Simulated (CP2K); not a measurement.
# GFN2-xTB run of C4H2F4 (SMILES FC1=C(F)C(F)C1F), part 2 of 2

CP2K 2026.2. The steps go on from the part before.

### Step 3. The doublet anion at the same level

File mol.inp:

```
&global
    project mol
    run_type ENERGY_FORCE
    print_level MEDIUM
&end global

&force_eval
    method QUICKSTEP
    &dft
        charge -1
        multiplicity 2
        spin_polarized T
        # Quickstep
        &qs
            method XTB
            eps_default 1.0E-10
            &xtb
                gfn_type TBLITE
                &tblite
                    method GFN2
                &end tblite
                check_atomic_charges F
            &end xtb
        &end qs
        # no periodic images
        &poisson
            periodic NONE
            poisson_solver ANALYTIC
        &end poisson
        # SCF settings
        &scf
            scf_guess ATOMIC
            eps_scf 1.0E-06
            max_scf 150
            added_mos 4
            &diagonalization
                algorithm STANDARD
            &end diagonalization
            &mixing
                method DIRECT_P_MIXING
                alpha 0.4
            &end mixing
        &end scf
        &print
            &moments
                periodic F
                reference COM
                max_moment 1
            &end moments
            &mo ON
                energies T
                occupation_numbers T
                ndigits 6
                &each
                    qs_scf 0
                &end each
                add_last NUMERIC
            &end mo
            &hirshfeld OFF
            &end hirshfeld
        &end print
    &end dft
    # atoms, cell and kinds
    &subsys
        &cell
            abc [angstrom] 12.3 12.4 10.5
            periodic NONE
        &end cell
        &coord
            UNIT bohr
            F      0.6190743    -4.5559407     1.3339577
            C      0.0920297    -2.0821002     0.5710752
            C     -2.0467624    -0.8407392    -0.2267671
            F     -4.2637891    -1.5342686    -0.5334697
            C     -0.6045234     1.6276211    -0.6188853
            F     -1.2972970     3.6896903     0.8380935
            C      1.8407822     0.2282789     0.3288123
            F      3.7970267     0.1804688    -1.3757206
            H     -0.4573137     2.2378137    -2.4980290
            H      2.4778089     0.9522330     2.1864131
        &end coord
        &topology
            &center_coordinates
            &end center_coordinates
        &end topology
    &end subsys
    # extra output
    &print
        &forces ON
        &end forces
    &end print
&end force_eval
```

The run is started by

```console
$ OMP_NUM_THREADS=1 cp2k.psmp mol.inp > mol.out
```

Output:

```text
CP2K| version string:                                       CP2K version 2026.2
 CP2K| Input file name                                                   mol.inp

 GLOBAL| Basis set file name                                           BASIS_SET
 GLOBAL| Potential file name                                           POTENTIAL
 GLOBAL| Coordinate file name                                      __STD_INPUT__
 GLOBAL| Method name                                                        CP2K
 GLOBAL| Project name                                                        mol
 GLOBAL| Run type                                                   ENERGY_FORCE
 GLOBAL| FFT library                                                       FFTW3
 GLOBAL| Diagonalization library                                       ScaLAPACK
 GLOBAL| Global print level                                               MEDIUM
 GLOBAL| Total number of message passing processes                             1
 GLOBAL| Number of threads for this process                                    1
 GLOBAL| CPU model name                                                  UNKNOWN

 CELL| Volume [angstrom^3]:                                          1601.460000
 CELL| Vector a [angstrom]:      12.300     0.000     0.000   |a| =    12.300000
 CELL| Vector b [angstrom]:       0.000    12.400     0.000   |b| =    12.400000
 CELL| Vector c [angstrom]:       0.000     0.000    10.500   |c| =    10.500000
 CELL| Angle (b,c), alpha [degree]:                                    90.000000
 CELL| Angle (a,c), beta  [degree]:                                    90.000000
 CELL| Angle (a,b), gamma [degree]:                                    90.000000
 CELL| Numerically orthorhombic:                                             YES
 CELL| Periodicity                                                          NONE

 GENERATE|  Preliminary Number of Bonds generated:                             0
 GENERATE|  Achieved consistency in connectivity generation.

                  #####   #####        #     #   #     #       #
                 #     # #     #      #    ##### #     #   # #####  ####
                 #     # #           #       #   ###   #       #   #    #
                 #     #  #####     #        #   #  #  #   #   #   ######
                 #   # #       #   #         #   #   # #   #   #   #
                 #    #  #     #  #          #   #  #  # # #   #    #   #
                  #### #  #####  #           #   ###   ##  #   #     ###

                                   GFN2-xTB
                                 Version 0.0

 xTB| Parameter file                                             xTB1_parameters
 xTB| Basis expansion STO-NG                                                   6
 xTB| Basis expansion STO-NG for Hydrogen                                      4
 xTB| Repulsive pair potential accuracy                               0.1000E-09
 xTB| Repulsive enhancement factor                                      0.000000
 xTB| Halogen interaction potential                                            T
 xTB| Halogen interaction potential cutoff radius                         20.000
 xTB| Nonbonded interactions                                                   F
 xTB| vdW potential type:                                              DFTD3(BJ)
 xTB| D3 Dispersion: Parameter                                         dftd3.dat
 xTB| Huckel constants ks kp kd                        1.850     2.250     2.000
 xTB| Huckel constants ksp k2sh                                  2.080     2.850
 xTB| Mataga-Nishimoto exponent                                            2.000
 xTB| Repulsion potential exponent                                         1.500
 xTB| Coordination number scaling kcn(s) kcn(p) kc     0.006    -0.003    -0.005
 xTB| Electronegativity scaling                                           -0.007
 xTB| Halogen potential scaling kxr kx2                          1.300     0.440
 xTB| SCC mixer:                                                       AUTO
 xTB| tblite accuracy:                                                 1.000E+00
 xTB| tblite SCC mixer damping:                                            0.400
 xTB| tblite SCC mixer iterations:                                           250
 xTB| tblite SCC mixer memory:                                               250
 xTB| tblite SCC mixer solver:                                         GVD
 xTB| tblite SCC mixer omega0:                                         1.000E-02
 xTB| tblite SCC mixer min weight:                                     1.000E+00
 xTB| tblite SCC mixer max weight:                                     1.000E+05
 xTB| tblite SCC mixer weight factor:                                  1.000E-02

 ATOMIC KIND INFORMATION

  1. Atomic kind: F                                     Number of atoms:       4

     Orbital Basis Set                                                 F _STO-4G

       Number of orbital shell sets:                                           2
       Number of orbital shells:                                               2
       Number of primitive Cartesian functions:                                8
       Number of Cartesian basis functions:                                    4
       Number of spherical basis functions:                                    4
       Norm type:                                                              3

     AE Potential information for                                       Fluorine
       Gaussian exponent of the core charge distribution:               3.858025
       Electronic configuration (s p d ...):                       2   5   0   0

[... 104 lines left out ...]
 Number of orbital functions:                                                 34
 Number of independent orbital functions:                                     34

 SCF WAVEFUNCTION OPTIMIZATION

  Step     Update method      Time    Convergence         Total energy    Change
  ------------------------------------------------------------------------------
     1 TBLite/Diag 0.40E+00    0.0     0.18966034       -28.2986246723 -2.83E+01
     2 TBLite/Diag 0.40E+00    0.0     0.16512185       -28.5575348551 -2.59E-01
     3 TBLite/Diag 0.40E+00    0.0     0.03974874       -28.5778888378 -2.04E-02
     4 TBLite/Diag 0.40E+00    0.0     0.01144469       -28.5780192749 -1.30E-04
     5 TBLite/Diag 0.40E+00    0.0     0.00742567       -28.5780797565 -6.05E-05
     6 TBLite/Diag 0.40E+00    0.0     0.00201294       -28.5780879847 -8.23E-06
     7 TBLite/Diag 0.40E+00    0.0     0.00037006       -28.5780882905 -3.06E-07
     8 TBLite/Diag 0.40E+00    0.0     0.00008218       -28.5780883152 -2.47E-08
     9 TBLite/Diag 0.40E+00    0.0     0.00004218       -28.5780883239 -8.74E-09
    10 TBLite/Diag 0.40E+00    0.0     0.00001286       -28.5780883246 -6.23E-10
    11 TBLite/Diag 0.40E+00    0.0     0.00000441       -28.5780883247 -1.07E-10
    12 TBLite/Diag 0.40E+00    0.0     0.00000131       -28.5780883247 -5.65E-12
    13 TBLite/Diag 0.40E+00    0.0     0.00000038       -28.5780883247 -4.33E-13

  *** SCF run converged in    13 steps ***

  Core Hamiltonian energy:                                    -28.85276304130331
  Repulsive potential energy:                                   0.15788596858001
  Electrostatic energy:                                         0.12858920714718
  Self-consistent dispersion energy:                           -0.00640163210568
  Non-self consistent dispersion energy:                        0.00000449187600
  Correction for halogen bonding:                               0.00000000000000
  Electronic entropic energy:                                  -0.00000083867364
  Fermi energy:                                                 0.00316821474700

  Total energy:                                               -28.57808832467400
  Total energy (extrapolated to T->0):                        -28.57808790533718

 MULLIKEN POPULATION ANALYSIS

 # Atom  Element  Kind  Atomic population (alpha,beta)   Net charge  Spin moment
      1   F          1           3.664393     3.660540    -0.324933     0.003854
      4   F          1           3.635726     3.609454    -0.245180     0.026271
      6   F          1           3.658372     3.645327    -0.303699     0.013045
[... 6 lines of this table left out ...]
     10   H          3           0.505407     0.497208    -0.002615     0.008199
 # Total charge and spin        23.999960    23.000040    -1.000000

 TB_DIPOLE| Dipole type                                             non-periodic
 TB_DIPOLE| Ref. Point [Bohr]      11.63032417      11.73867133      10.11916409
 TB_DIPOLE| Moment [a.u.]           0.09437673       0.62815946      -0.19498525
 TB_DIPOLE| Moment [Debye]          0.23988170       1.59662195      -0.49560303
 TB_DIPOLE| Derivative [a.u.]       0.00000000       0.00000000       0.00000000

 MO| ALPHA EIGENVALUES AND OCCUPATION NUMBERS
 MO|
 MO|  Index      Eigenvalue [a.u.]        Eigenvalue [eV]             Occupation
 MO|      1              -0.650315             -17.695964               1.000000
 MO|      2              -0.649134             -17.663832               1.000000
 MO|      3              -0.647886             -17.629861               1.000000
[... 30 lines of this table left out ...]
 MO|     34               0.907526              24.695040               0.000000
 MO| Sum:                                                              23.999960
 MO| E(Fermi):            0.003168 a.u.          0.086212 eV

 MO| BETA EIGENVALUES AND OCCUPATION NUMBERS
 MO|
 MO|  Index      Eigenvalue [a.u.]        Eigenvalue [eV]             Occupation
 MO|      1              -0.649883             -17.684224               1.000000
 MO|      2              -0.647425             -17.617320               1.000000
 MO|      3              -0.644256             -17.531088               1.000000
[... 23 lines of this table left out ...]
 MO|     27               0.215543               5.865236               0.000000
 MO| Sum:                                                              23.000040
 MO| E(Fermi):            0.003168 a.u.          0.086212 eV

 ENERGY| Total FORCE_EVAL ( QS ) energy [hartree]            -28.578088324674003

 FORCES| Atomic forces [hartree/bohr]
 FORCES|   Atom     x               y               z               |f|
 FORCES|      1  3.87177713E-03 -2.90188855E-03  1.88981635E-03   5.19451837E-03
 FORCES|      2  7.67794907E-02 -7.60433192E-03  1.40398605E-02   7.84221508E-02
 FORCES|      3  1.04125195E-01  8.57578343E-02  3.19440272E-03   1.34932081E-01
[... 7 lines of this table left out ...]
 FORCES| Sum     6.41847686E-17 -1.34441069E-17 -6.93889390E-17
 FORCES| Total atomic force                                       9.54738362E-17

 MEMORY| Estimated peak process memory [MiB]                                 140

 -------------------------------------------------------------------------------
 ----                             MULTIGRID INFO                            ----
 -------------------------------------------------------------------------------
 total grid count     :           380              cutoff [a.u.]            1.00

 -------------------------------------------------------------------------------
 -                                                                             -
 -                                T I M I N G                                  -
 -                                                                             -
 -------------------------------------------------------------------------------
 SUBROUTINE                       CALLS  ASD         SELF TIME        TOTAL TIME
                                MAXIMUM       AVERAGE  MAXIMUM  AVERAGE  MAXIMUM
 CP2K                                 1  1.0    0.004    0.004    0.087    0.087
 qs_forces                            1  2.0    0.000    0.000    0.077    0.077
 qs_energies                          1  3.0    0.000    0.000    0.072    0.072
 scf_env_do_scf                       1  4.0    0.000    0.000    0.064    0.064
 scf_env_do_scf_inner_loop           13  5.0    0.007    0.007    0.064    0.064
 qs_scf_new_mos                      13  6.0    0.000    0.000    0.043    0.043
 cp_dbcsr_plus_fm_fm_t               30  7.9    0.000    0.000    0.025    0.025
 calculate_dm_sparse                 28  7.0    0.000    0.000    0.023    0.023
 dbcsr_multiply_generic              30  8.9    0.001    0.001    0.018    0.018
 rebuild_ks_matrix                   14  6.8    0.000    0.000    0.012    0.012
 build_tblite_ks_matrix              14  7.8    0.011    0.011    0.012    0.012
 qs_ks_update_qs_env                 13  6.0    0.000    0.000    0.011    0.011
 copy_dbcsr_to_fm                    52  7.4    0.001    0.001    0.009    0.009
 make_m2s                            60  9.9    0.001    0.001    0.009    0.009
 eigensolver                         27  7.0    0.001    0.001    0.008    0.008
 -------------------------------------------------------------------------------

 -------------------------------------------------------------------------------
```

It took 0.44 s on 1 thread of Arm Neoverse N1, shared host; peak memory 0.14 GiB.

### Step 4. Results

This closing draws on all 2 parts.

At GFN2-xTB:

| quantity | value |
| --- | --- |
| singlet C4H2F4: total energy | -28.42887 Eh |
| singlet C4H2F4: dipole moment (from atomic charges alone) | 0.97 D |
| singlet C4H2F4: HOMO energy | -12.39 eV |
| singlet C4H2F4: LUMO energy | -7.94 eV |
| singlet C4H2F4: HOMO–LUMO gap | 4.45 eV |
| singlet C4H2F4: largest force on an atom | 6.214 eV/Å |
| doublet anion: total energy | -28.57809 Eh |
| doublet anion: HOMO energy (highest over α and β) | -0.18 eV |
| doublet anion: LUMO energy (lowest over α and β) | 0.35 eV |
| doublet anion: largest force on an atom | 7.983 eV/Å |
| vertical electron affinity (to the doublet anion) | 4.060 eV |

**Reading.** At fixed nuclei the extra electron is bound by 4.06 eV (94 kcal/mol). A minimal valence basis can't be trusted even for the sign of an electron affinity. xTB total energies overstate such differences by several eV unless an empirical shift is taken off; none is applied here. The dipole (singlet C4H2F4) comes from point charges on the atoms alone, without atomic dipoles, so it is partial.
